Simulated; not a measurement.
# Be: what a guessed cell relaxes into

The task: take a trial cell of Be to zero force and stress.

Method: DFT PBE, scalar-relativistic, plane waves, PAW.

## Step 1: The system as given

Symmetry: R-3, No. 148, trigonal system. The conventional cell has a = 5.082 Å, b = 5.082 Å, c = 9.630 Å, α = 90.00°, β = 90.00°, γ = 120.00°. Be (site symmetry 1) has 4 Be at 1.90 to 1.94 Å as nearest neighbours. Around Be (site symmetry -3) lie 6 Be at 1.94 Å.

Structure file:

```
Be
1.0
     2.54124    1.46719    3.21001
    -2.54124    1.46719    3.21001
     0.00000   -2.93438    3.21001
Be
7
Direct
  0.41574 0.14013 0.81313
  0.81313 0.41574 0.14013
  0.14013 0.81313 0.41574
  0.58426 0.85987 0.18687
  0.18687 0.58426 0.85987
  0.85987 0.18687 0.58426
  0.00000 0.00000 0.00000
```

The cell is invented: 4-, 6-connected net of one element (R-3, No. 148). Its size is a rough estimate.

## Step 2: Probe: one point on a coarse mesh

File input.yaml:

```yaml
crystal:
  lattice:
    - [2.54124496, 1.46718846, 3.21001238]
    - [-2.54124496, 1.46718846, 3.21001238]
    - [0.0, -2.93437693, 3.21001238]
  atoms:
    - { symbol: Be, position: [0.4157399, 0.14013048, 0.81313237] }
    - { symbol: Be, position: [0.81313237, 0.4157399, 0.14013048] }
    - { symbol: Be, position: [0.14013048, 0.81313237, 0.4157399] }
    - { symbol: Be, position: [0.5842601, 0.85986952, 0.18686763] }
    - { symbol: Be, position: [0.18686763, 0.5842601, 0.85986952] }
    - { symbol: Be, position: [0.85986952, 0.18686763, 0.5842601] }
    - { symbol: Be, position: [0.0, 0.0, 0.0] }
basis:
  ecutwfc: 420
kpoints:
  mp_grid: { grid: [6, 6, 6] }
hamiltonian:
  xc: pbe
scf:
  occupations: { method: gaussian, width: 0.1 }
  lower_state_search: "off"
output:
  forces: true
  stress: true
  eigenvalues: true
```

Launch:

```sh
> dft run input.yaml --threads 1 --pin off --max-ram 2560MiB --backend cpu --events-out ev --progress --plain --runs-dir out
```

Standard output, shortened:

```text
Warning: RAYON_NUM_THREADS=1 ignored (pool sized by the plan → 1); use --threads N
[...]
Pseudopotentials: kind: paw
Pseudopotential: Be, paw, valence charge 2, recommended cutoff 420 eV (normal), Be.paw
Functional definition: PBE
[...]
Crystal: 7 atoms, lattice volume = 71.811 Å³
Basis set: ecut = 420 eV, 1403 PW (Γ), exchange–correlation on 60×60×60 points (8 copies of the dense FFT grid, shifted against one another)
Bands: 14, of which v1, the nominal top of the filled ones, is band 7 counted from 1 (6 counted from 0)
Symmetry: 6 space group operations
Space group: R-3 (ITA 148), of the structure as read, at distance tolerance 4.2e-5 Å
k-points: 40 of 216
[...]
SCF iter   1: F=—  HF=-640.898521 eV  |F-HF|=—  |Δ(HF+E_count)|=         —  Δρ=3.10e-3  dr2=9.14e-3  ethr=1.77e-3  ⟨swp⟩=5.8  Hψ=3580  notcnv=0
[...]
SCF iter   6: F=-640.899118 eV  HF=-640.899118 eV  |F-HF|=2.52e-9  |Δ(HF+E_count)|=   5.29e-8  Δρ=1.93e-6  dr2=3.14e-9  ethr=6.92e-10  ⟨swp⟩=5.4  Hψ=2462  notcnv=0
[...]
SCF converged after 6 iterations
Free energy (F): -640.899118 eV
[...]
E sigma→0 (E₀):  -640.894854 eV
Entropy (-TS):   -0.008526 eV (-1.218 meV/atom)
Fermi energy:    5.377836 eV
[...]
--- Forces (eV/Å), atoms counted from 1 ---
  atom   1  Be    -0.43179600     0.35956237    -2.04399153
  atom   2  Be    -0.09549215    -0.55372749    -2.04399153
  atom   3  Be     0.52728814     0.19416512    -2.04399153
  atom   4  Be     0.43179600    -0.35956237     2.04399153
  atom   5  Be     0.09549215     0.55372749     2.04399153
  atom   6  Be    -0.52728814    -0.19416512     2.04399153
  atom   7  Be     0.00000000     0.00000000     0.00000000
[...]
--- Stress (GPa, compression-positive) ---
       17.755039      -0.000000      -0.000000
        0.000000      17.755039       0.000000
       -0.000000       0.000000       1.825237
  P = ⅓ Tr σ = 12.4451 GPa (124.451 kbar)
--- Band table (eV; the first three rows and the last of 40) ---
  k-point 0: bands = ["-4.2584", "1.5522", "2.0789", "2.0789", "2.4828", "2.8205", "2.8205", "6.4483", "6.4483", "6.7956", "7.1856", "8.7339", "8.7339", "10.1434"]
[...]
```

Wall time 2.8 s (1 thread of Arm Neoverse V1, shared host); peak memory 0.31 GiB.

The probe gives pressure 12.4 GPa, largest force 2.12 eV/Å, gap on this mesh none (metal). A guess like this is first relaxed loosely on the coarse mesh.

## Step 3: Rough relaxation on the coarse mesh

Changes to input.yaml since step 2:

```diff
@@ -26 +26,6 @@
   eigenvalues: true
+relax:
+  adjacent_minimum: "off"
+  f_tol: 0.04
+  max_steps: 70
+  cell: { stress_tol: 0.4 }
```

Launch:

```sh
> dft run input.yaml --threads 1 --pin off --max-ram 2560MiB --backend cpu --events-out ev --progress --plain --runs-dir out
```

Standard output:

```text
Warning: RAYON_NUM_THREADS=1 ignored (pool sized by the plan → 1); use --threads N
Engine: dft, aarch64-unknown-linux-gnu
[... 3 set-up lines as earlier in the session ...]
  parameter kappa = 0.804
  parameter beta = 0.06672455060314922
  exchange = pbe_x(kappa = kappa, mu = beta*pi^2/3)
  correlation = pbe_c(beta = beta)
Crystal: 7 atoms, lattice volume = 71.811 Å³
Basis set: ecut = 420 eV, 1403 PW (Γ), exchange–correlation on 60×60×60 points (8 copies of the dense FFT grid, shifted against one another)
Bands: 14, of which v1, the nominal top of the filled ones, is band 7 counted from 1 (6 counted from 0)
[... 2 set-up lines as earlier in the session ...]
k-points: 40 of 216
Non-local potential: Be, projectors of the file, l = 0: 2, l = 1: 2, l = 2: 1
PAW form: soft (Blöchl's): semilocal exchange-correlation on the pseudo side does not see the compensation charge
PAW one-centre angular grid: Be, 110 points (default); XC on 64 Gauss nodes
Initial density: superposition of atomic densities (neutral atoms: chi_scale 0, normalization atom), corrected by the library's trained network
Initial wavefunctions: pseudopotential atomic-orbital guess
Functional: x = pbe(κ = 0.804, μ = 0.2195149727645171), c = pbe(β = 0.06672455060314922)
SCF iter   1: F=—  HF=-640.898521 eV  |F-HF|=—  |Δ(HF+E_count)|=         —  Δρ=3.10e-3  dr2=9.14e-3  ethr=1.77e-3  ⟨swp⟩=5.8  Hψ=3580  notcnv=0
preconditioner: auto → Kerker (q_TF=auto, 2.078 Å⁻¹)  [metal: Δε(μ)=0.066 eV  Ē_g=7.045 eV  σ=0.100 eV  W_gap=0.36  n_scr=14 (ndim 8)  ℏωp=16.4 eV  f_vac=0.000  D(μ)=1.74/eV (n_scr^D=14)]
SCF iter   2: F=—  HF=-640.898952 eV  |F-HF|=—  |Δ(HF+E_count)|=   4.31e-4  Δρ=1.76e-3  dr2=2.66e-3  ethr=6.53e-5  ⟨swp⟩=1.0  Hψ=880  notcnv=0  defer=1
SCF iter   3: F=—  HF=-640.899003 eV  |F-HF|=—  |Δ(HF+E_count)|=   5.15e-5  Δρ=2.25e-4  dr2=3.85e-5  ethr=1.90e-5  ⟨swp⟩=2.1  Hψ=775  notcnv=0  defer=1
SCF iter   4: F=—  HF=-640.899117 eV  |F-HF|=—  |Δ(HF+E_count)|=   1.14e-4  Δρ=3.98e-5  dr2=1.60e-6  ethr=2.75e-7  ⟨swp⟩=1.2  Hψ=532  notcnv=0  defer=1
iter 5 did not close the SCF: its close was put off for the readings that it lacked (scf_convergence_deferred on its scf_iter line)
SCF iter   5: F=-640.899118 eV  HF=-640.899117 eV  |F-HF|=4.24e-8  |Δ(HF+E_count)|=   4.47e-8  Δρ=1.02e-5  dr2=9.68e-8  ethr=1.15e-8  ⟨swp⟩=1.9  Hψ=736  notcnv=0  defer=1
SCF iter   6: F=-640.899118 eV  HF=-640.899118 eV  |F-HF|=2.52e-9  |Δ(HF+E_count)|=   5.29e-8  Δρ=1.93e-6  dr2=3.14e-9  ethr=6.92e-10  ⟨swp⟩=5.4  Hψ=2462  notcnv=0
SCF 1 converged in 6 iterations: F = -640.899118 eV  dr2 = 3.14e-9
relax step   1: F+E_penalty+E_count = -640.89911754 eV  Δ(F+E_penalty+E_count) = +0.000e0 eV  max|allowed force component| = 2.044e0 eV/Å  Δτ_max = 0.0000 Å  P = +12.445 GPa  Ω = 71.811 Å³  (6 SCF iters, dr2 threshold 1.00e-7 eV, accepted)
Crystal: 7 atoms, lattice volume = 72.537 Å³
Basis set: ecut = 420 eV, 1421 PW (Γ), exchange–correlation on 60×60×60 points (8 copies of the dense FFT grid, shifted against one another)
Initial density: handed on by an earlier stage of this run
Initial wavefunctions: those handed on with the density
iter 1 solved again at ethr=1.17e-3 eV; its pass at ethr=3.10e-3 eV (dr2=1.63e-1 eV) is discarded
SCF iter   1: F=—  HF=-642.267984 eV  |F-HF|=—  |Δ(HF+E_count)|=         —  Δρ=1.18e-2  dr2=1.63e-1  ethr=1.17e-3  ⟨swp⟩=1.1  Hψ=4346  notcnv=0
preconditioner: auto → Kerker (q_TF=auto, 2.074 Å⁻¹)  [metal: Δε(μ)=0.006 eV  Ē_g=7.109 eV  σ=0.100 eV  W_gap=0.04  n_scr=14 (ndim 8)  ℏωp=16.3 eV  f_vac=0.000  D(μ)=1.97/eV (n_scr^D=14)]
SCF iter   2: F=—  HF=-642.230385 eV  |F-HF|=—  |Δ(HF+E_count)|=   3.76e-2  Δρ=6.45e-3  dr2=4.93e-2  ethr=1.17e-3  ⟨swp⟩=1.0  Hψ=560  notcnv=0
SCF iter   3: F=—  HF=-642.214060 eV  |F-HF|=—  |Δ(HF+E_count)|=   1.63e-2  Δρ=5.77e-4  dr2=6.12e-4  ethr=3.52e-4  ⟨swp⟩=2.1  Hψ=838  notcnv=0
SCF iter   4: F=—  HF=-642.213688 eV  |F-HF|=—  |Δ(HF+E_count)|=   3.72e-4  Δρ=1.28e-4  dr2=1.43e-5  ethr=4.37e-6  ⟨swp⟩=2.3  Hψ=849  notcnv=0
SCF iter   5: F=-642.213691 eV  HF=-642.213691 eV  |F-HF|=2.13e-7  |Δ(HF+E_count)|=   3.19e-6  Δρ=2.33e-5  dr2=4.91e-7  ethr=5.00e-9  ⟨swp⟩=6.0  Hψ=2762  notcnv=0
SCF 2 converged in 5 iterations: F = -642.213691 eV  dr2 = 4.91e-7
relax step   2: F+E_penalty+E_count = -642.21369141 eV  Δ(F+E_penalty+E_count) = -1.315e0 eV  max|allowed force component| = 1.386e0 eV/Å  Δτ_max = 0.0853 Å  P = +4.952 GPa  Ω = 72.537 Å³  energy of the carried Pulay correction = -1.235e-4 eV  (5 SCF iters, dr2 threshold 7.00e-7 eV, accepted)
Crystal: 7 atoms, lattice volume = 71.837 Å³
Basis set: ecut = 420 eV, 1401 PW (Γ), exchange–correlation on 60×60×60 points (8 copies of the dense FFT grid, shifted against one another)
iter 1 solved again at ethr=9.19e-4 eV; its pass at ethr=3.10e-3 eV (dr2=1.29e-1 eV) is discarded
SCF iter   1: F=—  HF=-643.583988 eV  |F-HF|=—  |Δ(HF+E_count)|=         —  Δρ=1.10e-2  dr2=1.29e-1  ethr=9.19e-4  ⟨swp⟩=1.2  Hψ=4373  notcnv=0
preconditioner: auto → Kerker (q_TF=auto, 2.077 Å⁻¹)  [metal: Δε(μ)=0.050 eV  Ē_g=7.277 eV  σ=0.100 eV  W_gap=0.27  n_scr=12 (ndim 8)  ℏωp=16.4 eV  f_vac=0.000  D(μ)=2.02/eV (n_scr^D=14)]
SCF iter   2: F=—  HF=-643.557733 eV  |F-HF|=—  |Δ(HF+E_count)|=   2.63e-2  Δρ=6.47e-3  dr2=4.60e-2  ethr=9.19e-4  ⟨swp⟩=1.0  Hψ=560  notcnv=0
SCF iter   3: F=—  HF=-643.542932 eV  |F-HF|=—  |Δ(HF+E_count)|=   1.48e-2  Δρ=3.63e-4  dr2=1.44e-4  ethr=3.28e-4  ⟨swp⟩=2.2  Hψ=838  notcnv=0
SCF iter   4: F=—  HF=-643.543117 eV  |F-HF|=—  |Δ(HF+E_count)|=   1.85e-4  Δρ=8.94e-5  dr2=5.45e-6  ethr=1.03e-6  ⟨swp⟩=2.1  Hψ=827  notcnv=0
SCF iter   5: F=-643.543119 eV  HF=-643.543119 eV  |F-HF|=9.08e-8  |Δ(HF+E_count)|=   1.96e-6  Δρ=1.66e-5  dr2=2.14e-7  ethr=5.00e-9  ⟨swp⟩=6.0  Hψ=2672  notcnv=0
SCF 3 converged in 5 iterations: F = -643.543119 eV  dr2 = 2.14e-7
relax step   3: F+E_penalty+E_count = -643.54311878 eV  Δ(F+E_penalty+E_count) = -1.329e0 eV  max|allowed force component| = 9.721e-1 eV/Å  Δτ_max = 0.1056 Å  P = -0.552 GPa  Ω = 71.837 Å³  energy of the carried Pulay correction = -4.405e-6 eV  (5 SCF iters, dr2 threshold 7.00e-7 eV, accepted)
[... from here on, the SCF cycles and remarks between the steps are left out ...]
relax step   4: F+E_penalty+E_count = -644.82057334 eV  Δ(F+E_penalty+E_count) = -1.277e0 eV  max|allowed force component| = 8.563e-1 eV/Å  Δτ_max = 0.0939 Å  P = -3.436 GPa  Ω = 70.178 Å³  energy of the carried Pulay correction = +2.825e-4 eV  (5 SCF iters, dr2 threshold 7.00e-7 eV, accepted)
relax step   5: F+E_penalty+E_count = -645.95256493 eV  Δ(F+E_penalty+E_count) = -1.132e0 eV  max|allowed force component| = 7.129e-1 eV/Å  Δτ_max = 0.0760 Å  P = -4.564 GPa  Ω = 68.332 Å³  energy of the carried Pulay correction = +6.098e-4 eV  (5 SCF iters, dr2 threshold 7.00e-7 eV, accepted)
relax step   6: F+E_penalty+E_count = -646.85933589 eV  Δ(F+E_penalty+E_count) = -9.068e-1 eV  max|allowed force component| = 4.791e-1 eV/Å  Δτ_max = 0.0540 Å  P = -2.645 GPa  Ω = 65.658 Å³  energy of the carried Pulay correction = +1.100e-3 eV  (6 SCF iters, dr2 threshold 7.00e-7 eV, accepted)
relax step   7: F+E_penalty+E_count = -647.58723252 eV  Δ(F+E_penalty+E_count) = -7.279e-1 eV  max|allowed force component| = 3.534e-1 eV/Å  Δτ_max = 0.0273 Å  P = -1.337 GPa  Ω = 64.477 Å³  energy of the carried Pulay correction = +1.322e-3 eV  (5 SCF iters, dr2 threshold 7.00e-7 eV, accepted)
relax step   8: F+E_penalty+E_count = -647.82250554 eV  Δ(F+E_penalty+E_count) = -2.353e-1 eV  max|allowed force component| = 1.057e-1 eV/Å  Δτ_max = 0.1173 Å  P = +0.344 GPa  Ω = 63.334 Å³  energy of the carried Pulay correction = +1.541e-3 eV  (5 SCF iters, dr2 threshold 7.00e-7 eV, accepted)
relax step   9: F+E_penalty+E_count = -647.90035131 eV  Δ(F+E_penalty+E_count) = -7.785e-2 eV  max|allowed force component| = 1.064e-1 eV/Å  Δτ_max = 0.0166 Å  P = +0.087 GPa  Ω = 63.052 Å³  energy of the carried Pulay correction = +1.596e-3 eV  (5 SCF iters, dr2 threshold 7.00e-7 eV, accepted)
relax step  10: F+E_penalty+E_count = -647.91840222 eV  Δ(F+E_penalty+E_count) = -1.805e-2 eV  max|allowed force component| = 8.452e-2 eV/Å  Δτ_max = 0.0242 Å  P = +0.137 GPa  Ω = 62.744 Å³  energy of the carried Pulay correction = +1.656e-3 eV  (5 SCF iters, dr2 threshold 7.00e-7 eV, accepted)
relax step  11: F+E_penalty+E_count = -648.00212173 eV  Δ(F+E_penalty+E_count) = -8.372e-2 eV  max|allowed force component| = 1.149e-1 eV/Å  Δτ_max = 0.1199 Å  P = +0.141 GPa  Ω = 61.404 Å³  energy of the carried Pulay correction = +1.920e-3 eV  (6 SCF iters, dr2 threshold 4.47e-7 eV, accepted)
relax step  12: F+E_penalty+E_count = -648.01004177 eV  Δ(F+E_penalty+E_count) = -7.920e-3 eV  max|allowed force component| = 4.532e-1 eV/Å  Δτ_max = 0.1942 Å  P = +2.928 GPa  Ω = 59.635 Å³  energy of the carried Pulay correction = +2.276e-3 eV  (6 SCF iters, dr2 threshold 7.00e-7 eV, accepted)
relax step  13: F+E_penalty+E_count = -648.08586145 eV  Δ(F+E_penalty+E_count) = -7.582e-2 eV  max|allowed force component| = 5.523e-2 eV/Å  Δτ_max = 0.0563 Å  P = +0.675 GPa  Ω = 60.436 Å³  energy of the carried Pulay correction = +2.113e-3 eV  (5 SCF iters, dr2 threshold 7.00e-7 eV, accepted)
relax step  14: F+E_penalty+E_count = -648.08760639 eV  Δ(F+E_penalty+E_count) = -1.745e-3 eV  max|allowed force component| = 8.736e-3 eV/Å  Δτ_max = 0.0077 Å  P = +0.248 GPa  Ω = 60.688 Å³  energy of the carried Pulay correction = +2.063e-3 eV  (4 SCF iters, dr2 threshold 7.00e-7 eV, accepted)
Basis set: ecut = 420 eV, 1213 PW (Γ), exchange–correlation on 54×54×54 points (8 copies of the dense FFT grid, shifted against one another)
Initial wavefunctions: pseudopotential atomic-orbital guess (no wavefunctions were taken with the density)
iter 1 solved again at ethr=2.72e-8 eV; its pass at ethr=3.10e-3 eV (dr2=3.81e-6 eV) is discarded
SCF iter   1: F=—  HF=-648.090444 eV  |F-HF|=—  |Δ(HF+E_count)|=         —  Δρ=1.65e-4  dr2=1.77e-6  ethr=2.72e-8  ⟨swp⟩=3.1  Hψ=5050  notcnv=0
preconditioner: auto → none  [metal: Δε(μ)=0.060 eV  Ē_g=8.876 eV  σ=0.100 eV  W_gap=0.33  n_scr=6 (ndim 8)  ℏωp=17.8 eV  f_vac=0.000  D(μ)=1.76/eV (n_scr^D=18)]
SCF iter   2: F=—  HF=-648.090397 eV  |F-HF|=—  |Δ(HF+E_count)|=   4.69e-5  Δρ=8.42e-5  dr2=4.64e-7  ethr=1.26e-8  ⟨swp⟩=2.9  Hψ=857  notcnv=0
SCF iter   3: F=—  HF=-648.090401 eV  |F-HF|=—  |Δ(HF+E_count)|=   3.77e-6  Δρ=9.13e-6  dr2=1.19e-7  ethr=3.31e-9  ⟨swp⟩=2.0  Hψ=844  notcnv=0
SCF iter   4: F=-648.090401 eV  HF=-648.090401 eV  |F-HF|=1.97e-10  |Δ(HF+E_count)|=   2.86e-8  Δρ=1.20e-6  dr2=7.82e-10  ethr=3.20e-11  ⟨swp⟩=3.1  Hψ=2094  notcnv=0
SCF 15 converged in 4 iterations: F = -648.090401 eV  dr2 = 7.82e-10
relax step  15: F+E_penalty+E_count = -648.09040089 eV  Δ(F+E_penalty+E_count) = -2.794e-3 eV  max|allowed force component| = 8.828e-3 eV/Å  Δτ_max = 0.0000 Å  P = +0.295 GPa  Ω = 60.688 Å³  stress off target by 3.32e-1 GPa  SCF on the basis re-selected at this cell (its energy is not comparable with the rows above)  (4 SCF iters)
basis re-selected at this cell: Δ(F+E_penalty+E_count) = -2.794e-3 eV, ΔP = +0.048 GPa vs the last step (what re-selecting the basis moved, of the pressure what is left beyond the Pulay correction that the steps carried, after the strain that the cell walked since its last selection, with what the two solves' SCF thresholds leave and, on support functions, any second-order correction that the steps lacked; it is no measure of the basis error at this ecutwfc). The dense FFT grid was sized anew with the basis: this SCF ran on 27×27×27 points, the steps before it on 30×30×30, so part of this shift can come from that change (see relax.cell in the input reference). This SCF's stress stands 3.32e-1 GPa from its target on what of the cell is left free (relax.cell.stress_tol is 4.00e-1 GPa) and its largest allowed force component is 8.83e-3 eV/Å (relax.f_tol is 4.00e-2 eV/Å): within both
SCF converged after 4 iterations
Free energy (F): -648.090401 eV
Harris-Foulkes:  -648.090401 eV  (|F-HF|=1.97e-10)
Internal energy: -648.081588 eV  (E = F + TS)
E sigma→0 (E₀):  -648.085995 eV
Entropy (-TS):   -0.008812 eV (-1.259 meV/atom)
Fermi energy:    6.728993 eV
--- Per-component energies (eV) ---
  E_band       = 31.633678
  E_kinetic    = 144.271765
  E_local      = -2.087662  (includes V_loc(G=0)·N_el)
  E_nonlocal   = 31.991053
  E_hartree    = 5.566285
  E_xc         = -136.890095
  E_vxc        = -143.534269  (∫ρ·V_xc dr)
  E_paw        = -417.165347  (= ΣΔE_a)
  E_vpaw       = -10.139825  (= ΣTr[D̂ρ^β])
  E_aug_tail   = -0.000004  (compensation charges beyond the density's cutoff)
  E_ewald      = -273.767583
  E_smearing   = -0.008812  (= −TS)
  E_closure    = -0.000000  (closes the sum)
  Σ components = -648.090401   (vs F -648.090401, Δ=0.00e0)
--- Forces (eV/Å), atoms counted from 1 ---
  atom   1  Be    -0.00176974    -0.00427514     0.00882846
  atom   2  Be     0.00458725     0.00060493     0.00882846
  atom   3  Be    -0.00281751     0.00367021     0.00882846
  atom   4  Be     0.00176974     0.00427514    -0.00882846
  atom   5  Be    -0.00458725    -0.00060493    -0.00882846
  atom   6  Be     0.00281751    -0.00367021    -0.00882846
  atom   7  Be     0.00000000     0.00000000     0.00000000
  max |Σ_I F_I| component: 6.94e-18 eV/Å
--- Stress (GPa, compression-positive) ---
        0.331514      -0.000000      -0.000000
        0.000000       0.331514       0.000000
       -0.000000       0.000000       0.223445
  P = ⅓ Tr σ = 0.2955 GPa (2.955 kbar)
--- Band table (eV; the first three rows and the last of 40) ---
  k-point 0: bands = ["-3.6677", "2.7133", "2.7194", "2.7194", "3.5814", "3.5814", "5.0793", "11.2893", "11.3146", "11.3146", "11.3153", "11.3352", "11.3352", "11.4588"]
  k-point 1: bands = ["-3.4728", "1.2227", "2.8385", "2.9655", "3.6831", "4.2526", "6.0591", "8.7957", "9.7437", "10.0350", "11.1726", "11.5514", "12.3010", "12.6911"]
  k-point 2: bands = ["-2.8979", "-0.4477", "3.1193", "3.7076", "3.9405", "4.3983", "6.6453", "7.5527", "8.4192", "8.9864", "11.3026", "12.2605", "12.4492", "13.3890"]
  k-point 39: bands = ["0.9858", "1.0272", "1.0348", "1.0348", "2.5064", "2.5064", "2.5087", "3.5534", "15.7098", "15.7098", "15.9595", "15.9688", "15.9688", "16.1917"]
--- Relaxed structure (14 steps of the walk, 14 accepted, 1 SCFs on fresh bases) ---
  F+E_penalty+E_count = -648.09040089 eV   max|allowed force component| = 8.828e-3 eV/Å   (the final SCF, on the basis selected at the relaxed cell)
  cell:  # Å, volume = 60.6884 Å³
    - [2.7785434965723543, 1.6041928345229224, 2.2692425350206316]
    - [-2.7785434965723543, 1.6041928345229224, 2.2692425350206316]
    - [-3.577175088281149e-18, -3.208385672580476, 2.269242532521898]
  atoms:
    - { symbol: Be, position: [0.49992404044034233, -0.0005975510826466968, 0.7532338551651556] }
    - { symbol: Be, position: [0.7532338551651556, 0.4999240404403425, -0.0005975510826465857] }
    - { symbol: Be, position: [-0.0005975510826465857, 0.7532338551651557, 0.49992404044034255] }
    - { symbol: Be, position: [0.5000759595596574, 1.0005975510826466, 0.24676614483484455] }
    - { symbol: Be, position: [0.24676614483484455, 0.5000759595596573, 1.0005975510826468] }
    - { symbol: Be, position: [1.0005975510826466, 0.24676614483484438, 0.5000759595596574] }
    - { symbol: Be, position: [2.2409136342188714e-18, 1.5613336641703373e-18, 1.2254977243700452e-18] }
```

Run time: 44 s. Hardware: 1 thread of Arm Neoverse V1, shared host; peak memory 0.32 GiB.

Relaxation path:

```csv
step,E - E(step 1) (eV/cell),largest force component (eV/Å),pressure (GPa),volume (Å³)
1,0.0000,2.0440,12.45,71.81
2,-1.3146,1.3858,4.95,72.54
3,-2.6440,0.9721,-0.55,71.84
4,-3.9215,0.8563,-3.44,70.18
5,-5.0534,0.7129,-4.56,68.33
6,-5.9602,0.4791,-2.65,65.66
7,-6.6881,0.3534,-1.34,64.48
8,-6.9234,0.1057,0.34,63.33
9,-7.0012,0.1064,0.09,63.05
10,-7.0193,0.0845,0.14,62.74
11,-7.1030,0.1149,0.14,61.40
12,-7.1109,0.4532,2.93,59.64
13,-7.1867,0.0552,0.67,60.44
14,-7.1885,0.0087,0.25,60.69
15,-7.1913,0.0088,0.30,60.69
```

Step 1 is the start. Step 15 repeats the geometry before it on a plane-wave basis chosen anew for that cell, so its energy need not be comparable with the rows above.

Lengths and angles in the start's conventional setting:

|  | before | after | change |
| --- | --- | --- | --- |
| a (Å) | 5.082 | 5.557 | +9.3 % |
| b (Å) | 5.082 | 5.557 | +9.3 % |
| c (Å) | 9.630 | 6.808 | -29.3 % |
| volume (Å³/atom) | 10.26 | 8.67 | -15.5 % |
| shortest distance (Å) | 1.897 | 1.939 | +2.3 % |
| space group (0.01 Å) | R-3 | Pm-3 | changed |

The run keeps the 6 symmetry operations of the start, so it could not have lowered the symmetry.

(Part 1 of 2 ends here.)
